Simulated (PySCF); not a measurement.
# CaSe⁻ with other numerical set-ups, part 3 of 3

PySCF 2.14.0; each run moves one setting of the base script, with the edits that it forces. The steps go on from the part before.

## 5. Spin-free X2C on

Edit 3 changes spin-free X2C: off → on.

Input file input.py:

```python
from pyscf import gto, scf, mcscf, mrpt

mol = gto.M(
    atom='Ca 0 0 0; Se 0 0 2.739',
    basis='sto-3g',
    charge=-1,
    spin=1,
    symmetry=True,
    verbose=4,
)
mf = scf.ROHF(mol)
mf = mf.sfx2c1e()
mf = mf.newton()
mf.kernel()
mc = mcscf.CASSCF(mf, 6, 5)
mc.kernel()
mc.analyze()
mrpt.NEVPT(mc).kernel()
mf.dip_moment()
print('orbital energies (hartree):', mf.mo_energy[..., max(0, mol.nelec[1]-3):mol.nelec[0]+3].round(4))
```

Started as:

```sh
$ OMP_NUM_THREADS=1 python input.py
```

What it wrote:

```text
[... 19 set-up lines left out, the same as in an earlier log ...]
num. orbitals of irrep A1 = 15
num. orbitals of irrep E1x = 7
num. orbitals of irrep E1y = 7
num. orbitals of irrep E2x = 1
num. orbitals of irrep E2y = 1
number of shells = 15
number of NR pGTOs = 93
number of NR cGTOs = 31
basis = sto-3g
[... 42 set-up lines left out, the same as in an earlier log ...]
HOMO (A1) = -0.208037613904018  LUMO (E1y) = 0.0655597644402258
Initial guess E= -3067.15412270115  |g|= 0.323522
macro= 0  E= -3067.31671162308  delta_E= -0.162589  |g|= 0.424184  3 KF 16 JK
macro= 1  E= -3067.38978521092  delta_E= -0.0730736  |g|= 0.0610972  3 KF 12 JK
macro= 2  E= -3067.3940306523  delta_E= -0.00424544  |g|= 0.0327199  2 KF 6 JK
macro= 3  E= -3067.39663600944  delta_E= -0.00260536  |g|= 0.0137539  2 KF 6 JK
macro= 4  E= -3067.39954400566  delta_E= -0.002908  |g|= 0.0111855  2 KF 7 JK
macro= 5  E= -3067.39983022092  delta_E= -0.000286215  |g|= 0.000874551  2 KF 8 JK
macro= 6  E= -3067.39983026748  delta_E= -4.65534e-08  |g|= 1.82293e-05  2 KF 8 JK
macro= 7  E= -3067.39983026747  delta_E= 3.63798e-12  |g|= 4.39552e-06  1 KF 2 JK
Canonicalize SCF orbitals
macro X = 8  E=-3067.39983026747  |g|= 4.39552e-06  total 18 KF 74 JK
converged SCF energy = -3067.39983026747

******** <class 'pyscf.mcscf.mc1step_symm.SymAdaptedCASSCF'> ********
CAS (3e+2e, 6o), ncore = 25, nvir = 0
max_cycle_macro = 50
max_cycle_micro = 4
conv_tol = 1e-07
conv_tol_grad = None
orbital rotation max_stepsize = 0.02
orbital rotation threshold for CI restart = 0.01
augmented hessian ah_max_cycle = 30
augmented hessian ah_conv_tol = 1e-12
augmented hessian ah_linear dependence = 1e-14
augmented hessian ah_level shift = 1e-08
augmented hessian ah_start_tol = 2.5
augmented hessian ah_start_cycle = 3
augmented hessian ah_grad_trust_region = 3
kf_trust_region = 3
kf_interval = 4
ci_response_space = 4
ci_grad_trust_region = 3
with_dep4 0
natorb = False
canonicalization = True
sorting_mo_energy = False
ao2mo_level = 2
internal_rotation = False
******** <class 'pyscf.fci.direct_spin1_symm.FCISolver'> ********
max. cycles = 50
conv_tol = 1e-08
davidson only = False
linear dependence = 1e-12
level shift = 0.001
max iter space = 12
nroots = 1
pspace_size = 400
spin = None
CI wfn symmetry = None
Symmetries of active orbitals: E1x E1y A1 E1x E1y A1
Active space CI wfn symmetry = A1
CASCI E = -3067.40847459313  S^2 = 0.7500000
Set conv_tol_grad to 0.000316228
macro iter   1 ( 21 JK    4 micro), CASSCF E = -3067.40842051426  dE =  5.40788706e-05  S^2 = 0.7500000
               |grad[o]|=0.0124  |grad[c]|=0.0305  |ddm|=0.0355  |maxRot[o]|=0.315
macro iter   2 ( 21 JK    4 micro), CASSCF E = -3067.40895474355  dE = -5.34229288e-04  S^2 = 0.7500000
               |grad[o]|=0.00683  |grad[c]|=0.00249  |ddm|=0.0101  |maxRot[o]|=0.048
macro iter   3 ( 21 JK    4 micro), CASSCF E = -3067.40902778258  dE = -7.30390361e-05  S^2 = 0.7500000
               |grad[o]|=0.00599  |grad[c]|=0.00431  |ddm|=0.0155  |maxRot[o]|=0.0174
macro iter   4 ( 21 JK    4 micro), CASSCF E = -3067.40906562280  dE = -3.78402178e-05  S^2 = 0.7500000
               |grad[o]|=0.00467  |grad[c]|=0.00589  |ddm|=0.0133  |maxRot[o]|=0.0134
macro iter   5 (  7 JK    2 micro), CASSCF E = -3067.40964720482  dE = -5.81582015e-04  S^2 = 0.7500000
               |grad[o]|=0.0042  |grad[c]|=0.00194  |ddm|=0.00798  |maxRot[o]|=0.0602
macro iter   6 (  7 JK    2 micro), CASSCF E = -3067.41014816969  dE = -5.00964875e-04  S^2 = 0.7500000
               |grad[o]|=0.00502  |grad[c]|=0.000725  |ddm|=0.0111  |maxRot[o]|=0.0649
macro iter   7 ( 16 JK    4 micro), CASSCF E = -3067.41061537782  dE = -4.67208127e-04  S^2 = 0.7500000
               |grad[o]|=0.00506  |grad[c]|=0.00352  |ddm|=0.031  |maxRot[o]|=0.0533
macro iter   8 ( 11 JK    4 micro), CASSCF E = -3067.41084668706  dE = -2.31309243e-04  S^2 = 0.7500000
               |grad[o]|=0.00258  |grad[c]|=0.00319  |ddm|=0.0405  |maxRot[o]|=0.0648
macro iter   9 ( 13 JK    4 micro), CASSCF E = -3067.41099142003  dE = -1.44732969e-04  S^2 = 0.7500000
               |grad[o]|=0.00299  |grad[c]|=0.00308  |ddm|=0.0336  |maxRot[o]|=0.0515
macro iter  10 ( 13 JK    4 micro), CASSCF E = -3067.41113852134  dE = -1.47101309e-04  S^2 = 0.7500000
               |grad[o]|=0.0032  |grad[c]|=0.00299  |ddm|=0.0311  |maxRot[o]|=0.0476
macro iter  11 ( 13 JK    4 micro), CASSCF E = -3067.41133939337  dE = -2.00872025e-04  S^2 = 0.7500000
               |grad[o]|=0.00362  |grad[c]|=0.00307  |ddm|=0.0342  |maxRot[o]|=0.0551
macro iter  12 ( 13 JK    4 micro), CASSCF E = -3067.41162686163  dE = -2.87468267e-04  S^2 = 0.7500000
               |grad[o]|=0.00437  |grad[c]|=0.00344  |ddm|=0.0408  |maxRot[o]|=0.0597
macro iter  13 ( 13 JK    4 micro), CASSCF E = -3067.41181455563  dE = -1.87694000e-04  S^2 = 0.7500000
               |grad[o]|=0.00515  |grad[c]|=0.00452  |ddm|=0.0482  |maxRot[o]|= 0.07
macro iter  14 ( 17 JK    4 micro), CASSCF E = -3067.41198318263  dE = -1.68626997e-04  S^2 = 0.7500000
               |grad[o]|=0.00705  |grad[c]|=0.0048  |ddm|=0.0419  |maxRot[o]|=0.0566
macro iter  15 ( 14 JK    4 micro), CASSCF E = -3067.41246953839  dE = -4.86355757e-04  S^2 = 0.7500000
               |grad[o]|=0.00791  |grad[c]|=0.00372  |ddm|=0.0345  |maxRot[o]|= 0.04
macro iter  16 ( 10 JK    4 micro), CASSCF E = -3067.41307321259  dE = -6.03674204e-04  S^2 = 0.7500000
               |grad[o]|=0.00705  |grad[c]|=0.00257  |ddm|=0.0327  |maxRot[o]|=0.0386
macro iter  17 (  9 JK    4 micro), CASSCF E = -3067.41327598979  dE = -2.02777197e-04  S^2 = 0.7500000
               |grad[o]|=0.00419  |grad[c]|=0.00121  |ddm|=0.0186  |maxRot[o]|=0.024
macro iter  18 (  7 JK    3 micro), CASSCF E = -3067.41329181580  dE = -1.58260127e-05  S^2 = 0.7500000
               |grad[o]|=0.00128  |grad[c]|=0.000396  |ddm|=0.00807  |maxRot[o]|=0.00876
macro iter  19 (  3 JK    1 micro), CASSCF E = -3067.41329278315  dE = -9.67351752e-07  S^2 = 0.7500000
               |grad[o]|=0.000468  |grad[c]|=0.000291  |ddm|=0.00144  |maxRot[o]|=0.0016
macro iter  20 (  3 JK    1 micro), CASSCF E = -3067.41329329564  dE = -5.12487532e-07  S^2 = 0.7500000
               |grad[o]|=0.000332  |grad[c]|=0.000215  |ddm|=0.00105  |maxRot[o]|=0.0012
macro iter  21 (  3 JK    1 micro), CASSCF E = -3067.41329357287  dE = -2.77229447e-07  S^2 = 0.7500000
               |grad[o]|=0.000247  |grad[c]|=0.000159  |ddm|=0.000772  |maxRot[o]|=0.000874
macro iter  22 (  3 JK    1 micro), CASSCF E = -3067.41329371994  dE = -1.47067112e-07  S^2 = 0.7500000
               |grad[o]|=0.00018  |grad[c]|=0.000116  |ddm|=0.000546  |maxRot[o]|=0.000645
macro iter  23 (  3 JK    1 micro), CASSCF E = -3067.41329378990  dE = -6.99583325e-08  S^2 = 0.7500000
               |grad[o]|=0.000112  |grad[c]|=8.9e-05  |ddm|=0.000421  |maxRot[o]|=0.000402
1-step CASSCF converged in  23 macro (262 JK  72 micro) steps
CASSCF canonicalization
Density matrix diagonal elements [1.86064043 1.86064043 0.97373615 0.13874101 0.13874101 0.02750098]
CASSCF energy = -3067.41329378990
CASCI E = -3067.41329378990  E(CI) = -2.56760094234778  S^2 = 0.7500000
Natural occ [1.91159031 1.91159031 0.99379647 0.08779112 0.08779112 0.00744066]
Natural orbital (expansion on meta-Lowdin AOs) in CAS space
               #1        #2        #3        #4        #5
0 Ca 1s          0.00000   0.00000  -0.00021   0.00000   0.00000
0 Ca 2s          0.00000   0.00000   0.00253   0.00000  -0.00000
0 Ca 3s          0.00000   0.00000   0.00230   0.00000   0.00000
0 Ca 4s          0.00000   0.00000   0.76745   0.00000   0.00000
0 Ca 2px         0.00062   0.00000  -0.00000   0.00207   0.00000
0 Ca 2py        -0.00000   0.00062   0.00000  -0.00000   0.00207
0 Ca 2pz         0.00000   0.00000  -0.00080   0.00000   0.00000
0 Ca 3px        -0.02674  -0.00000  -0.00000  -0.02836  -0.00000
0 Ca 3py        -0.00000  -0.02674  -0.00000  -0.00000  -0.02836
0 Ca 3pz         0.00000   0.00000   0.02471   0.00000   0.00000
0 Ca 4px         0.35618   0.00000   0.00000   0.93370   0.00000
0 Ca 4py         0.00000   0.35618  -0.00000   0.00000   0.93370
0 Ca 4pz         0.00000   0.00000  -0.43759   0.00000   0.00000
1 Se 1s          0.00000  -0.00000   0.00001   0.00000  -0.00000
1 Se 2s          0.00000   0.00000  -0.00018  -0.00000   0.00000
1 Se 3s         -0.00000   0.00000  -0.00010  -0.00000  -0.00000
1 Se 4s         -0.00000  -0.00000  -0.13164  -0.00000  -0.00000
1 Se 2px         0.00054   0.00000   0.00000  -0.00027   0.00000
1 Se 2py         0.00000   0.00054  -0.00000   0.00000  -0.00027
1 Se 2pz        -0.00000   0.00000   0.00023  -0.00000   0.00000
1 Se 3px        -0.01194   0.00000  -0.00000   0.00705   0.00000
1 Se 3py         0.00000  -0.01194   0.00000   0.00000   0.00705
1 Se 3pz         0.00000   0.00000  -0.00532   0.00000   0.00000
1 Se 4px         0.93395   0.00000   0.00000  -0.35680   0.00000
1 Se 4py         0.00000   0.93395   0.00000   0.00000  -0.35680
1 Se 4pz         0.00000   0.00000   0.44896   0.00000   0.00000
1 Se 3dxy        0.00000   0.00000  -0.00000   0.00000   0.00000
1 Se 3dyz        0.00000  -0.00178  -0.00000  -0.00000   0.00641
1 Se 3dz^2       0.00000  -0.00000  -0.00045  -0.00000  -0.00000
1 Se 3dxz       -0.00178  -0.00000  -0.00000   0.00641  -0.00000
1 Se 3dx2-y2     0.00000   0.00000   0.00000   0.00000   0.00000
               #6
0 Ca 1s         -0.00018
0 Ca 2s          0.00276
0 Ca 3s          0.00474
0 Ca 4s          0.27843
0 Ca 2px        -0.00000
0 Ca 2py        -0.00000
0 Ca 2pz         0.00301
0 Ca 3px        -0.00000
0 Ca 3py        -0.00000
0 Ca 3pz        -0.02101
0 Ca 4px         0.00000
0 Ca 4py         0.00000
0 Ca 4pz         0.88484
1 Se 1s         -0.00003
1 Se 2s         -0.00154
1 Se 3s          0.00248
1 Se 4s         -0.08504
1 Se 2px        -0.00000
1 Se 2py         0.00000
1 Se 2pz         0.00040
1 Se 3px         0.00000
1 Se 3py         0.00000
1 Se 3pz        -0.01304
1 Se 4px         0.00000
1 Se 4py         0.00000
1 Se 4pz         0.36250
1 Se 3dxy        0.00000
1 Se 3dyz        0.00000
1 Se 3dz^2      -0.01571
1 Se 3dxz        0.00000
1 Se 3dx2-y2     0.00000
<mo_coeff-mcscf|mo_coeff-hf>  1      1        1.00000000
<mo_coeff-mcscf|mo_coeff-hf>  2      2        1.00000000
<mo_coeff-mcscf|mo_coeff-hf>  3      3        0.99999996
<mo_coeff-mcscf|mo_coeff-hf>  4      4        0.99999996
<mo_coeff-mcscf|mo_coeff-hf>  5      5        1.00000000
<mo_coeff-mcscf|mo_coeff-hf>  6      6        1.00000000
<mo_coeff-mcscf|mo_coeff-hf>  7      7        0.99999629
<mo_coeff-mcscf|mo_coeff-hf>  8      8        0.99999996
<mo_coeff-mcscf|mo_coeff-hf>  9      9        0.99999996
<mo_coeff-mcscf|mo_coeff-hf>  10     10       0.99999631
<mo_coeff-mcscf|mo_coeff-hf>  11     11       0.99999753
<mo_coeff-mcscf|mo_coeff-hf>  12     12       0.99999729
<mo_coeff-mcscf|mo_coeff-hf>  13     13       0.99999691
<mo_coeff-mcscf|mo_coeff-hf>  14     14       0.99999691
<mo_coeff-mcscf|mo_coeff-hf>  15     15       0.99978265
<mo_coeff-mcscf|mo_coeff-hf>  16     16       0.99999606
<mo_coeff-mcscf|mo_coeff-hf>  17     17       0.99999139
<mo_coeff-mcscf|mo_coeff-hf>  18     18       0.99999139
<mo_coeff-mcscf|mo_coeff-hf>  19     19       1.00000000
<mo_coeff-mcscf|mo_coeff-hf>  20     20       1.00000000
<mo_coeff-mcscf|mo_coeff-hf>  21     21       0.99987050
<mo_coeff-mcscf|mo_coeff-hf>  22     22       0.99987050
<mo_coeff-mcscf|mo_coeff-hf>  23     23       0.99975621
<mo_coeff-mcscf|mo_coeff-hf>  24     24       0.99992846
<mo_coeff-mcscf|mo_coeff-hf>  25     25       0.75746984
<mo_coeff-mcscf|mo_coeff-hf>  25     28      -0.65256782
<mo_coeff-mcscf|mo_coeff-hf>  26     26       0.99986581
<mo_coeff-mcscf|mo_coeff-hf>  27     27       0.99986581
<mo_coeff-mcscf|mo_coeff-hf>  28     25       0.65242536
<mo_coeff-mcscf|mo_coeff-hf>  28     28       0.75767313
<mo_coeff-mcscf|mo_coeff-hf>  29     29       0.99999286
<mo_coeff-mcscf|mo_coeff-hf>  30     30       0.99999286
<mo_coeff-mcscf|mo_coeff-hf>  31     31       0.99967899
** Largest CI components **
  [alpha occ-orbitals] [beta occ-orbitals]            CI coefficient
  [0 1 2]              [0 1]                           0.847954214532
  [0 1 2]              [1 3]                          -0.176201066652
  [0 1 2]              [0 4]                           0.176201066613
  [1 2 3]              [0 1]                           0.274468890471
  [0 2 4]              [0 1]                          -0.274468890418
  [0 1 5]              [0 1]                          -0.160048296611
 ** Mulliken pop on meta-lowdin orthogonal AOs  **
 ** Mulliken pop  **
pop of  0 Ca 1s           2.00000
pop of  0 Ca 2s           1.99998
pop of  0 Ca 3s           1.99995
pop of  0 Ca 4s           1.25291
pop of  0 Ca 2px          1.99999
pop of  0 Ca 2py          1.99999
pop of  0 Ca 2pz          1.99998
pop of  0 Ca 3px          1.99840
pop of  0 Ca 3py          1.99840
pop of  0 Ca 3pz          1.99851
pop of  0 Ca 4px          0.32173
pop of  0 Ca 4py          0.32173
pop of  0 Ca 4pz          0.24729
pop of  1 Se 1s           2.00000
pop of  1 Se 2s           2.00000
pop of  1 Se 3s           1.99999
pop of  1 Se 4s           1.96816
pop of  1 Se 2px          2.00000
pop of  1 Se 2py          2.00000
pop of  1 Se 2pz          2.00000
pop of  1 Se 3px          1.99989
pop of  1 Se 3py          1.99989
pop of  1 Se 3pz          1.99963
pop of  1 Se 4px          1.67945
pop of  1 Se 4py          1.67945
pop of  1 Se 4pz          1.53535
pop of  1 Se 3dxy         2.00000
pop of  1 Se 3dyz         1.99992
pop of  1 Se 3dz^2        1.99951
pop of  1 Se 3dxz         1.99992
pop of  1 Se 3dx2-y2      2.00000
 ** Mulliken atomic charges  **
charge of    0Ca =     -0.13885
charge of    1Se =     -0.86115
Mulliken spin population analysis on meta-Lowdin AOs:
 ** Mulliken pop on meta-lowdin orthogonal AOs  **
 ** Mulliken pop  **
pop of  0 Ca 1s           0.00000
pop of  0 Ca 2s           0.00001
pop of  0 Ca 3s           0.00001
pop of  0 Ca 4s           0.56122
pop of  0 Ca 2px          0.00000
pop of  0 Ca 2py          0.00000
pop of  0 Ca 2pz          0.00000
pop of  0 Ca 3px          0.00017
pop of  0 Ca 3py          0.00017
pop of  0 Ca 3pz          0.00059
pop of  0 Ca 4px          0.08626
pop of  0 Ca 4py          0.08626
pop of  0 Ca 4pz          0.19058
pop of  1 Se 1s           0.00000
pop of  1 Se 2s           0.00000
pop of  1 Se 3s           0.00000
pop of  1 Se 4s           0.01651
pop of  1 Se 2px         -0.00000
pop of  1 Se 2py         -0.00000
pop of  1 Se 2pz          0.00000
pop of  1 Se 3px         -0.00002
pop of  1 Se 3py         -0.00002
pop of  1 Se 3pz          0.00003
pop of  1 Se 4px         -0.06693
pop of  1 Se 4py         -0.06693
pop of  1 Se 4pz          0.19209
pop of  1 Se 3dxy         0.00000
pop of  1 Se 3dyz        -0.00000
pop of  1 Se 3dz^2        0.00000
pop of  1 Se 3dxz        -0.00000
pop of  1 Se 3dx2-y2      0.00000
 ** Mulliken atomic charges  **
charge of    0Ca =     19.07473
charge of    1Se =     33.92527
spop of 0 Ca 1s         0.00000
spop of 0 Ca 2s         0.00001
spop of 0 Ca 3s         0.00001
spop of 0 Ca 4s         0.56122
spop of 0 Ca 2px        0.00000
spop of 0 Ca 2py        0.00000
spop of 0 Ca 2pz        0.00000
spop of 0 Ca 3px        0.00017
spop of 0 Ca 3py        0.00017
spop of 0 Ca 3pz        0.00059
spop of 0 Ca 4px        0.08626
spop of 0 Ca 4py        0.08626
spop of 0 Ca 4pz        0.19058
spop of 1 Se 1s         0.00000
spop of 1 Se 2s         0.00000
spop of 1 Se 3s         0.00000
spop of 1 Se 4s         0.01651
spop of 1 Se 2px       -0.00000
spop of 1 Se 2py       -0.00000
spop of 1 Se 2pz        0.00000
spop of 1 Se 3px       -0.00002
spop of 1 Se 3py       -0.00002
spop of 1 Se 3pz        0.00003
spop of 1 Se 4px       -0.06693
spop of 1 Se 4py       -0.06693
spop of 1 Se 4pz        0.19209
spop of 1 Se 3dxy       0.00000
spop of 1 Se 3dyz      -0.00000
spop of 1 Se 3dz^2      0.00000
spop of 1 Se 3dxz      -0.00000
spop of 1 Se 3dx2-y2    0.00000
Mulliken atomic spins:
spin of  0Ca =      0.92527
spin of  1Se =      0.07473

******** <class 'pyscf.mrpt.nevpt2.NEVPT'> ********
NEVPT2 (3e+2e, 6o), ncore = 25, nvir = 0
root = 0
Natural occ [1.91159031 1.91159031 0.99379647 0.08779112 0.08779112 0.00744066]
Natural orbital (expansion on meta-Lowdin AOs) in CAS space
               #1        #2        #3        #4        #5
0 Ca 1s          0.00000   0.00000  -0.00021   0.00000   0.00000
0 Ca 2s          0.00000   0.00000   0.00253   0.00000  -0.00000
0 Ca 3s          0.00000   0.00000   0.00230   0.00000   0.00000
0 Ca 4s          0.00000   0.00000   0.76745   0.00000   0.00000
0 Ca 2px         0.00062   0.00000  -0.00000   0.00207   0.00000
0 Ca 2py        -0.00000   0.00062   0.00000  -0.00000   0.00207
0 Ca 2pz         0.00000   0.00000  -0.00080   0.00000   0.00000
0 Ca 3px        -0.02674  -0.00000  -0.00000  -0.02836  -0.00000
0 Ca 3py        -0.00000  -0.02674  -0.00000  -0.00000  -0.02836
0 Ca 3pz         0.00000   0.00000   0.02471   0.00000   0.00000
0 Ca 4px         0.35618   0.00000   0.00000   0.93370   0.00000
0 Ca 4py         0.00000   0.35618  -0.00000   0.00000   0.93370
0 Ca 4pz         0.00000   0.00000  -0.43759   0.00000   0.00000
1 Se 1s          0.00000  -0.00000   0.00001   0.00000  -0.00000
1 Se 2s          0.00000   0.00000  -0.00018  -0.00000   0.00000
1 Se 3s         -0.00000   0.00000  -0.00010  -0.00000  -0.00000
1 Se 4s         -0.00000  -0.00000  -0.13164  -0.00000  -0.00000
1 Se 2px         0.00054   0.00000   0.00000  -0.00027   0.00000
1 Se 2py         0.00000   0.00054  -0.00000   0.00000  -0.00027
1 Se 2pz        -0.00000   0.00000   0.00023  -0.00000   0.00000
1 Se 3px        -0.01194   0.00000  -0.00000   0.00705   0.00000
1 Se 3py         0.00000  -0.01194   0.00000   0.00000   0.00705
1 Se 3pz         0.00000   0.00000  -0.00532   0.00000   0.00000
1 Se 4px         0.93395   0.00000   0.00000  -0.35680   0.00000
1 Se 4py         0.00000   0.93395   0.00000   0.00000  -0.35680
1 Se 4pz         0.00000   0.00000   0.44896   0.00000   0.00000
1 Se 3dxy        0.00000   0.00000  -0.00000   0.00000   0.00000
1 Se 3dyz        0.00000  -0.00178  -0.00000  -0.00000   0.00641
1 Se 3dz^2       0.00000  -0.00000  -0.00045  -0.00000  -0.00000
1 Se 3dxz       -0.00178  -0.00000  -0.00000   0.00641  -0.00000
1 Se 3dx2-y2     0.00000   0.00000   0.00000   0.00000   0.00000
               #6
0 Ca 1s         -0.00018
0 Ca 2s          0.00276
0 Ca 3s          0.00474
0 Ca 4s          0.27843
0 Ca 2px        -0.00000
0 Ca 2py        -0.00000
0 Ca 2pz         0.00301
0 Ca 3px        -0.00000
0 Ca 3py        -0.00000
0 Ca 3pz        -0.02101
0 Ca 4px         0.00000
0 Ca 4py         0.00000
0 Ca 4pz         0.88484
1 Se 1s         -0.00003
1 Se 2s         -0.00154
1 Se 3s          0.00248
1 Se 4s         -0.08504
1 Se 2px        -0.00000
1 Se 2py         0.00000
1 Se 2pz         0.00040
1 Se 3px         0.00000
1 Se 3py         0.00000
1 Se 3pz        -0.01304
1 Se 4px         0.00000
1 Se 4py         0.00000
1 Se 4pz         0.36250
1 Se 3dxy        0.00000
1 Se 3dyz        0.00000
1 Se 3dz^2      -0.01571
1 Se 3dxz        0.00000
1 Se 3dx2-y2     0.00000
<CAS-nat-orb|mo-hf>  26     26       0.98564112
<CAS-nat-orb|mo-hf>  27     27       0.98564112
<CAS-nat-orb|mo-hf>  28     25       0.64906279
<CAS-nat-orb|mo-hf>  28     28       0.74951155
<CAS-nat-orb|mo-hf>  29     29       0.98577628
<CAS-nat-orb|mo-hf>  30     30       0.98577628
<CAS-nat-orb|mo-hf>  31     31       0.99129465
Sr    (-1)',   E = -0.00000000000000
Si    (+1)',   E = -0.01658576035591
Sijrs (0)  ,   E = 0.00000000000000
Sijr  (+1) ,   E = -0.00000000000000
Srsi  (-1) ,   E = -0.00000000000000
Srs   (-2) ,   E = 0.00000000000000
Sij   (+2) ,   E = -0.00631954942457
Sir   (0)' ,   E = -0.00000000000000
Nevpt2 Energy = -0.022905309780484
Dipole moment(X, Y, Z, Debye): -0.00000,  0.00000, -6.45354
orbital energies (hartree): [0.0223 0.0293 0.0293 0.1808 0.4089 0.4089 0.5711]
```

Wall time 3.8 s (1 thread of Intel Xeon Platinum 8488C, shared host).

This run: E(SCF) = -3067.399830 Eh, 8 macro-iterations, E(CAS) − E(SCF) = -0.01346 Eh, NEVPT2 = -0.02291 Eh.

Natural occupations of the active orbitals: 1.91, 1.91, 0.99, 0.09, 0.09, 0.01. All lie within 0.1 of a whole number.

## 6. Side by side

The summary covers parts 1 to 3.

```csv
run,E(SCF) (hartree),from base (eV),cycles,functions,after the SCF
base,-3043.422290,0,9 macro,31,"NEVPT2 correlation -1.030 eV (from the SCF energy, the CASSCF gain included)"
ano-rcc-vdzp (X2C on),-3107.790489,not comparable,5 macro,49,"NEVPT2 correlation -9.102 eV (from the SCF energy, the CASSCF gain included)"
6-31g*,-3076.307766,-894.8594,4 macro,54,"NEVPT2 correlation -8.707 eV (from the SCF energy, the CASSCF gain included)"
spin-free X2C on,-3067.399830,-652.4621,8 macro,31,"NEVPT2 correlation -0.990 eV (from the SCF energy, the CASSCF gain included)"
```

Wall time on 1 thread of Intel Xeon Platinum 8488C, shared host, start-up included: base 2.6 s; ano-rcc-vdzp (X2C on) 7.6 s; 6-31g* 3.7 s; spin-free X2C on 3.8 s.

In words: The largest comparable shift of the SCF energy, -894.859 eV, comes with the run “6-31g*”. 6-31g* (54 functions) gives an energy 894.86 eV lower than sto-3g (31). Scalar relativity lowers the total energy by 652.46 eV, nearly all of it in the inner shells; a basis contracted without relativity catches only part of it.
